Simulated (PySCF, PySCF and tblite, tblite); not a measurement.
# C₅H₈O₃Se: a path driven as rotation about a bond, and NMR exchange

Aim: the barrier and rate of rotation about a bond in C₅H₈O₃Se (`C=C(OCC(=O)O)[Se]C`), and what it does to NMR lines.

Computed with tblite 0.8.0 (tight binding) and PySCF 2.14.0 (DFT, with response routines of our own); each step states its level. Atoms count from 0 throughout.

### 1 The molecule as given

17 atoms, charge 0, multiplicity 1; geometry from: force field or distance geometry start.

Bonds of the start (Å): C0–C1 1.34, C0–H10 1.09, C0–H9 1.07, C1–O2 1.38, C1–Se7 1.94, C3–C4 1.48, C3–H11 1.10, C3–H12 1.12, C4–O5 1.27, C4–O6 1.38, C8–H14 1.10, C8–H15 1.11, C8–H16 1.11, O2–C3 1.44, O6–H13 1.01, Se7–C8 1.94.

### 2 GFN2-xTB relaxation, start minimum

What the job is given:

```
{"job": {"xc": "GFN2-xTB", "basis": "xTB", "kind": "relax"}, "charge": 0, "multiplicity": 1}
C      0.731900    -1.948700     0.456300
C      0.559200    -0.730000     0.986600
O     -0.463200     0.132800     0.630800
C     -1.460000    -0.141200    -0.369000
C     -2.386000     1.013100    -0.470900
O     -2.106400     1.970100    -1.251200
O     -3.536200     1.068800     0.296100
Se     1.808500    -0.139200     2.344400
C      2.948900     0.680600     0.999700
H      1.536300    -2.581100     0.780000
H      0.051500    -2.327700    -0.303700
H     -0.973900    -0.337400    -1.339700
H     -2.044700    -1.047900    -0.055200
H     -4.162600     1.856300     0.241400
H      3.306200    -0.078100     0.290500
H      2.370600     1.459800     0.457900
H      3.813100     1.161800     1.503200
```

Launch:

```
OMP_NUM_THREADS=1 python ens_run.py task.json out
```

This one command runs the whole study; its stages follow in the order run.

Log:

```text
step      E/eV     max force
  0    -818.86189    5.532
  1    -819.08485    5.810
  2    -819.29026    1.070
  3    -819.34047    0.744
  4    -819.45366    0.706
  5    -819.48110    0.479
  6    -819.50203    0.326
  7    -819.51526    0.361
  8    -819.52792    0.286
  9    -819.53519    0.187
 10    -819.53924    0.156
 11    -819.54245    0.159
 12    -819.54587    0.150
 13    -819.54866    0.111
 14    -819.55046    0.095
 15    -819.55160    0.078
 16    -819.55240    0.077
 17    -819.55299    0.067
 18    -819.55353    0.064
 19    -819.55412    0.071
 20    -819.55474    0.066
 21    -819.55527    0.066
 22    -819.55571    0.055
 23    -819.55612    0.049
 24    -819.55648    0.047
 25    -819.55671    0.043
 26    -819.55686    0.033
 27    -819.55701    0.034
 28    -819.55723    0.045
 29    -819.55751    0.045
 30    -819.55775    0.035
 31    -819.55792    0.030
 32    -819.55809    0.041
 33    -819.55835    0.062
 34    -819.55873    0.076
 35    -819.55918    0.071
 36    -819.55960    0.062
 37    -819.56001    0.065
 38    -819.56050    0.072
 39    -819.56110    0.079
 40    -819.56174    0.058
 41    -819.56231    0.053
 42    -819.56283    0.057
 43    -819.56337    0.077
 44    -819.56403    0.083
 45    -819.56481    0.088
 46    -819.56560    0.084
 47    -819.56624    0.072
 48    -819.56664    0.044
 49    -819.56696    0.055
 50    -819.56733    0.056
 51    -819.56787    0.060
 52    -819.56863    0.070
 53    -819.56960    0.076
 54    -819.57088    0.117
 55    -819.57274    0.157
 56    -819.57527    0.160
 57    -819.57798    0.154
 58    -819.57885    0.217
 59    -819.57584    0.291
 60    -819.58174    0.086
 61    -819.58267    0.087
 62    -819.58599    0.153
 63    -819.58769    0.097
 64    -819.58914    0.093
 65    -819.58985    0.094
 66    -819.59045    0.069
 67    -819.59150    0.095
 68    -819.59262    0.123
 69    -819.59339    0.073
 70    -819.59419    0.068
 71    -819.59553    0.160
 72    -819.59641    0.156
 73    -819.59761    0.092
 74    -819.59860    0.064
 75    -819.59918    0.074
 76    -819.59997    0.082
 77    -819.60094    0.083
 78    -819.60190    0.077
 79    -819.60253    0.071
 80    -819.60349    0.093
 81    -819.60505    0.110
 82    -819.60677    0.123
 83    -819.60797    0.095
 84    -819.60878    0.078
 85    -819.60948    0.070
 86    -819.61021    0.058
 87    -819.61088    0.054
 88    -819.61141    0.057
 89    -819.61185    0.058
 90    -819.61226    0.057
 91    -819.61285    0.063
 92    -819.61365    0.070
 93    -819.61504    0.102
 94    -819.61697    0.133
 95    -819.61915    0.119
 96    -819.62123    0.096
 97    -819.62237    0.088
 98    -819.62284    0.081
 99    -819.62362    0.065
100    -819.62420    0.061
101    -819.62465    0.039
102    -819.62499    0.039
103    -819.62536    0.038
104    -819.62571    0.049
105    -819.62605    0.047
106    -819.62642    0.042
107    -819.62682    0.041
108    -819.62720    0.045
109    -819.62756    0.049
110    -819.62790    0.044
111    -819.62826    0.040
112    -819.62867    0.051
113    -819.62909    0.067
114    -819.62955    0.056
115    -819.63005    0.053
116    -819.63100    0.067
117    -819.63157    0.067
118    -819.63296    0.087
119    -819.63411    0.085
120    -819.63536    0.072
121    -819.63627    0.066
122    -819.63629    0.152
123    -819.63734    0.037
124    -819.63767    0.037
125    -819.63808    0.045
126    -819.63823    0.053
127    -819.63854    0.062
128    -819.63882    0.050
129    -819.63913    0.053
130    -819.63952    0.054
131    -819.63995    0.062
132    -819.64036    0.057
133    -819.64081    0.063
134    -819.64117    0.103
135    -819.64184    0.080
136    -819.64248    0.060
137    -819.64356    0.128
138    -819.64401    0.056
139    -819.64452    0.053
140    -819.64450    0.202
141    -819.64581    0.042
142    -819.64630    0.069
143    -819.64659    0.159
144    -819.64736    0.057
145    -819.64767    0.058
146    -819.64814    0.079
147    -819.64843    0.048
148    -819.64871    0.045
149    -819.64920    0.040
150    -819.64949    0.030
151    -819.64970    0.042
152    -819.64993    0.032
153    -819.65016    0.033
154    -819.65036    0.042
155    -819.65036    0.048
156    -819.65051    0.024
157    -819.65058    0.015
158    -819.65064    0.010
159    -819.65065    0.012
160    -819.65067    0.008
161    -819.65068    0.007
162    -819.65069    0.005
163    -819.65070    0.007
164    -819.65070    0.005
165    -819.65071    0.006
166    -819.65071    0.006
167    -819.65072    0.006
168    -819.65072    0.006
169    -819.65072    0.007
170    -819.65073    0.005
171    -819.65073    0.005
172    -819.65074    0.006
173    -819.65075    0.008
174    -819.65076    0.008
175    -819.65078    0.009
176    -819.65079    0.007
177    -819.65081    0.006
178    -819.65082    0.007
179    -819.65083    0.006
180    -819.65084    0.006
181    -819.65085    0.005
182    -819.65085    0.006
183    -819.65086    0.004
184    -819.65086    0.003
185    -819.65086    0.004
186    -819.65087    0.004
187    -819.65087    0.004
188    -819.65087    0.004
189    -819.65087    0.004
190    -819.65088    0.004
191    -819.65088    0.005
192    -819.65088    0.004
193    -819.65089    0.005
194    -819.65089    0.005
195    -819.65089    0.005
196    -819.65090    0.006
197    -819.65090    0.005
198    -819.65091    0.005
199    -819.65092    0.006
200    -819.65092    0.007
201    -819.65093    0.010
202    -819.65095    0.010
203    -819.65098    0.013
204    -819.65102    0.018
205    -819.65110    0.036
206    -819.65120    0.056
207    -819.65141    0.082
208    -819.65135    0.168
209    -819.65209    0.250
210    -819.65238    0.038
211    -819.65296    0.056
212    -819.62989    1.442
213    -819.65337    0.044
214    -819.65370    0.044
215    -819.64585    1.045
216    -819.65464    0.025
217    -819.65529    0.030
218    -819.64440    1.103
219    -819.65594    0.029
220    -819.65646    0.042
221    -819.64448    1.122
222    -819.65707    0.053
223    -819.65755    0.072
224    -819.64437    1.161
225    -819.65820    0.081
226    -819.65872    0.100
227    -819.64492    1.206
228    -819.65952    0.107
229    -819.66015    0.124
230    -819.64235    1.344
231    -819.66116    0.129
232    -819.66193    0.144
233    -819.64649    1.360
234    -819.66336    0.137
235    -819.66441    0.158
236    -819.64827    1.395
237    -819.66621    0.157
238    -819.66747    0.171
239    -819.65349    1.408
240    -819.66967    0.149
241    -819.67111    0.181
242    -819.65675    1.365
243    -819.67347    0.176
244    -819.67496    0.191
245    -819.66514    1.242
246    -819.67768    0.161
247    -819.67922    0.187
248    -819.67167    1.033
249    -819.68192    0.188
250    -819.68333    0.175
251    -819.67771    0.968
252    -819.68586    0.128
253    -819.68708    0.143
254    -819.68579    0.628
255    -819.68977    0.145
256    -819.69080    0.118
257    -819.69135    0.492
258    -819.69343    0.074
259    -819.69420    0.054
260    -819.69527    0.219
261    -819.69619    0.040
262    -819.69664    0.048
263    -819.69738    0.055
264    -819.69767    0.051
265    -819.69788    0.190
266    -819.69829    0.034
267    -819.69854    0.053
268    -819.69867    0.065
269    -819.69878    0.054
270    -819.69902    0.039
271    -819.69926    0.042
272    -819.69947    0.040
273    -819.69963    0.029
274    -819.69981    0.033
275    -819.70005    0.036
276    -819.70032    0.045
277    -819.70059    0.049
278    -819.70082    0.033
279    -819.70098    0.057
280    -819.70112    0.036
281    -819.70130    0.041
282    -819.70155    0.046
283    -819.70179    0.035
284    -819.70196    0.026
285    -819.70206    0.028
286    -819.70215    0.027
287    -819.70224    0.030
288    -819.70235    0.027
289    -819.70247    0.026
290    -819.70258    0.024
291    -819.70270    0.025
292    -819.70283    0.030
293    -819.70293    0.022
294    -819.70300    0.022
295    -819.70305    0.021
296    -819.70311    0.021
297    -819.70316    0.018
298    -819.70320    0.022
299    -819.70323    0.023
300    -819.70326    0.022
301    -819.70329    0.019
302    -819.70333    0.016
303    -819.70337    0.014
304    -819.70341    0.016
305    -819.70347    0.020
306    -819.70355    0.027
307    -819.70364    0.026
308    -819.70373    0.022
309    -819.70379    0.034
310    -819.70383    0.056
311    -819.70391    0.023
312    -819.70399    0.019
313    -819.70405    0.019
314    -819.70410    0.014
315    -819.70414    0.015
316    -819.70421    0.013
317    -819.70428    0.020
318    -819.70431    0.019
319    -819.70434    0.044
320    -819.70437    0.017
321    -819.70441    0.045
322    -819.70444    0.047
323    -819.70449    0.036
324    -819.70452    0.020
325    -819.70456    0.014
326    -819.70459    0.017
327    -819.70462    0.023
328    -819.70465    0.017
329    -819.70467    0.012
330    -819.70469    0.011
331    -819.70470    0.011
332    -819.70472    0.016
333    -819.70474    0.013
334    -819.70477    0.011
335    -819.70478    0.007
336    -819.70480    0.009
337    -819.70480    0.008
338    -819.70481    0.006
339    -819.70482    0.007
340    -819.70483    0.008
341    -819.70484    0.010
342    -819.70486    0.011
343    -819.70487    0.010
344    -819.70487    0.008
345    -819.70488    0.006
346    -819.70489    0.010
347    -819.70490    0.009
348    -819.70491    0.009
349    -819.70491    0.008
350    -819.70491    0.008
351    -819.70492    0.005
352    -819.70492    0.004
353    -819.70492    0.003
```

The energy fell by 0.843 eV, and the atoms moved 1.09 Å (root mean square).

### 3 Relaxed scan, rotation

What the job is given:

```
{"job": {"xc": "GFN2-xTB", "basis": "xTB", "coordinate": [["t", [3, 4, 6, 13], 0.5], ["t", [5, 4, 6, 13], 0.5]], "kind": "drive"}, "charge": 0, "multiplicity": 1}
C      0.375110    -2.477017     0.519806
C      0.797971    -1.219590     0.527920
O      0.101996    -0.088829     0.272118
C     -1.254011    -0.207385    -0.061101
C     -1.808123     1.182272    -0.318652
O     -1.194329     2.206133    -0.266022
O     -3.109305     1.113716    -0.623189
Se     2.615845    -0.752820     0.906082
C      2.445966     1.185059     1.032923
H      1.066045    -3.266980     0.750690
H     -0.636342    -2.759175     0.288782
H     -1.392747    -0.812497    -0.968490
H     -1.829251    -0.670812     0.753038
H     -3.465802     2.001195    -0.791517
H      2.038813     1.572923     0.104464
H      1.793846     1.434856     1.864717
H      3.447319     1.570982     1.205603
```

Log:

```text
point  coordinate     E/eV
  0    -75.400     -819.67272
  1    -60.900     -819.58291
  2    -46.100     -819.45377
  3    -31.000     -819.31442
  4    -15.700     -819.19640
  5     -0.100     -819.13381
  6     15.400     -819.13609
  7     30.800     -819.19159
  8     45.800     -819.26684
  9     60.700     -819.33710
 10     75.400     -819.38477
 11     90.100     -819.39854
```

The highest point is number 5, 12.4 kcal/mol above the first.

### 4 Nudged elastic band, leg 1

The job, as its differences from that of step 3:

```diff
@@ -1,2 +1,2 @@
-{"job": {"xc": "GFN2-xTB", "basis": "xTB", "coordinate": [["t", [3, 4, 6, 13], 0.5], ["t", [5, 4, 6, 13], 0.5]], "kind": "drive"}, "charge": 0, "multiplicity": 1}
+{"job": {"xc": "GFN2-xTB", "basis": "xTB", "kind": "neb"}, "charge": 0, "multiplicity": 1}
 C      0.375110    -2.477017     0.519806
```

Log:

```text
image   E - E0 / eV
  0       0.0000
  1       0.1096
  2       0.4439
  3       0.5768
  4       0.3941
  5       0.3061
  6       0.3008
```

The highest point is number 3, 13.3 kcal/mol above the first.

### 5 Saddle search, leg 1

What the job is given:

```
{"job": {"xc": "GFN2-xTB", "basis": "xTB", "kind": "saddle"}, "charge": 0, "multiplicity": 1}
C      0.332884    -2.453934     0.186247
C      0.785239    -1.207328     0.168362
O      0.120200    -0.064563    -0.117896
C     -1.259809    -0.123484    -0.357914
C     -1.775299     1.306679    -0.467713
O     -1.102502     2.277478    -0.344851
O     -3.131302     1.371069    -0.641123
Se     2.610845    -0.769467     0.546908
C      2.457013     1.166204     0.725731
H      1.004240    -3.253247     0.441779
H     -0.681902    -2.719781    -0.051285
H     -1.479281    -0.674038    -1.285676
H     -1.792024    -0.617848     0.468207
H     -3.410540     1.240636    -1.551713
H      2.067764     1.584462    -0.197148
H      1.795234     1.399864     1.554644
H      3.459239     1.537298     0.923441
```

Log:

```text
step      E/eV     max force
  0    -819.12813   0.0564
  1    -819.12979   0.1827
  2    -819.12940   0.0484
  3    -819.13058   0.0412
  4    -819.13079   0.1234
  5    -819.13095   0.0273
  6    -819.13127   0.0228
  7    -819.13136   0.0910
  8    -819.13140   0.0179
  9    -819.13145   0.0196
 10    -819.13145   0.0014
lowest wavenumbers (cm-1): -573.2 18.8 36.3 43.8 75.8 127.7
```

Point group C1; 1 imaginary mode, 573i cm⁻¹, carried by H13. Steps downhill from it reached both ends.

### 6 Shieldings, start: PBE/pcSseg-1

What the job is given:

```
{"job": {"kind": "nmr", "xc": "PBE", "basis": "pcSseg-1", "pop": false}, "charge": 0, "multiplicity": 1}
C      0.375110    -2.477017     0.519806
C      0.797971    -1.219590     0.527920
O      0.101996    -0.088829     0.272118
C     -1.254011    -0.207385    -0.061101
C     -1.808123     1.182272    -0.318652
O     -1.194329     2.206133    -0.266022
O     -3.109305     1.113716    -0.623189
Se     2.615845    -0.752820     0.906082
C      2.445966     1.185059     1.032923
H      1.066045    -3.266980     0.750690
H     -0.636342    -2.759175     0.288782
H     -1.392747    -0.812497    -0.968490
H     -1.829251    -0.670812     0.753038
H     -3.465802     2.001195    -0.791517
H      2.038813     1.572923     0.104464
H      1.793846     1.434856     1.864717
H      3.447319     1.570982     1.205603
```

Log:

```text
coarse grid: 68552 points
cycle   1  E = -2821.1327997488  dE =  3.583e-01  |g| = 1.448e+00  |ddm| = 3.978e+00
cycle   2  E = -2819.9993624997  dE =  1.133e+00  |g| = 2.683e+00  |ddm| = 3.207e+00
cycle   3  E = -2821.2844789943  dE = -1.285e+00  |g| = 8.425e-01  |ddm| = 2.808e+00
cycle   4  E = -2821.4048767650  dE = -1.204e-01  |g| = 2.944e-01  |ddm| = 6.741e-01
cycle   5  E = -2821.4189557339  dE = -1.408e-02  |g| = 9.148e-02  |ddm| = 2.353e-01
cycle   6  E = -2821.4203325169  dE = -1.377e-03  |g| = 4.110e-02  |ddm| = 1.045e-01
cycle   7  E = -2821.4207190788  dE = -3.866e-04  |g| = 1.490e-02  |ddm| = 4.813e-02
cycle   8  E = -2821.4207658002  dE = -4.672e-05  |g| = 3.693e-03  |ddm| = 1.272e-02
cycle   9  E = -2821.4207690411  dE = -3.241e-06  |g| = 1.343e-03  |ddm| = 5.334e-03
final grid: 145720 points
cycle  10  E = -2821.4208377049  dE =  1.399e-06  |g| = 2.730e-03  |ddm| = 5.187e-03
cycle  11  E = -2821.4208301953  dE =  7.510e-06  |g| = 6.057e-03  |ddm| = 9.520e-03
cycle  12  E = -2821.4208394982  dE = -9.303e-06  |g| = 8.605e-04  |ddm| = 6.413e-03
cycle  13  E = -2821.4208396614  dE = -1.632e-07  |g| = 9.691e-05  |ddm| = 8.132e-04
cycle  14  E = -2821.4208396639  dE = -2.461e-09  |g| = 2.170e-05  |ddm| = 1.168e-04
cycle  15  E = -2821.4208396640  dE = -1.010e-10  |g| = 4.920e-06  |ddm| = 1.997e-05
converged SCF energy = -2821.4208396640

GIAO shielding tensors (ppm)
atom      isotropic    diamagn.    paramagn.     s11        s22        s33       span
  0 C      105.096     255.382    -150.286     22.078    129.753    163.457    141.379
  1 C       13.590     250.215    -236.625    -72.412     35.512     77.672    150.084
  2 O      187.106     405.280    -218.174    103.819    218.546    238.953    135.134
  3 C      114.935     248.892    -133.958     88.090     98.284    158.430     70.341
  4 C       13.590     252.335    -238.745    -87.732     62.287     66.215    153.947
  5 O     -100.024     405.214    -505.237   -343.995   -226.249    270.173    614.168
  6 O      124.067     388.523    -264.456    -22.457    143.225    251.433    273.890
  7 Se    1414.062    2996.981   -1582.919   1010.291   1165.496   2066.399   1056.108
  8 C      166.541     247.756     -81.215    149.637    169.714    180.272     30.634
  9 H       27.512      29.853      -2.341     24.020     26.516     32.001      7.982
 10 H       27.526      32.091      -4.565     24.014     24.882     33.683      9.668
 11 H       27.139      31.292      -4.153     22.985     26.299     32.132      9.146
 12 H       27.109      30.596      -3.487     22.913     26.261     32.153      9.240
 13 H       25.547      28.519      -2.972     19.682     23.174     33.786     14.104
 14 H       28.693      31.592      -2.899     23.170     26.992     35.919     12.749
 15 H       29.068      30.639      -1.571     24.257     26.375     36.571     12.314
 16 H       30.198      27.731       2.467     24.734     27.044     38.817     14.084
```

It took 43 s on 1 thread of Arm Neoverse V2, shared host; peak memory 0.85 GiB.

In short: HOMO -4.79 eV, LUMO -1.18 eV; dipole 2.66 D.

[end of part 1 of 3]
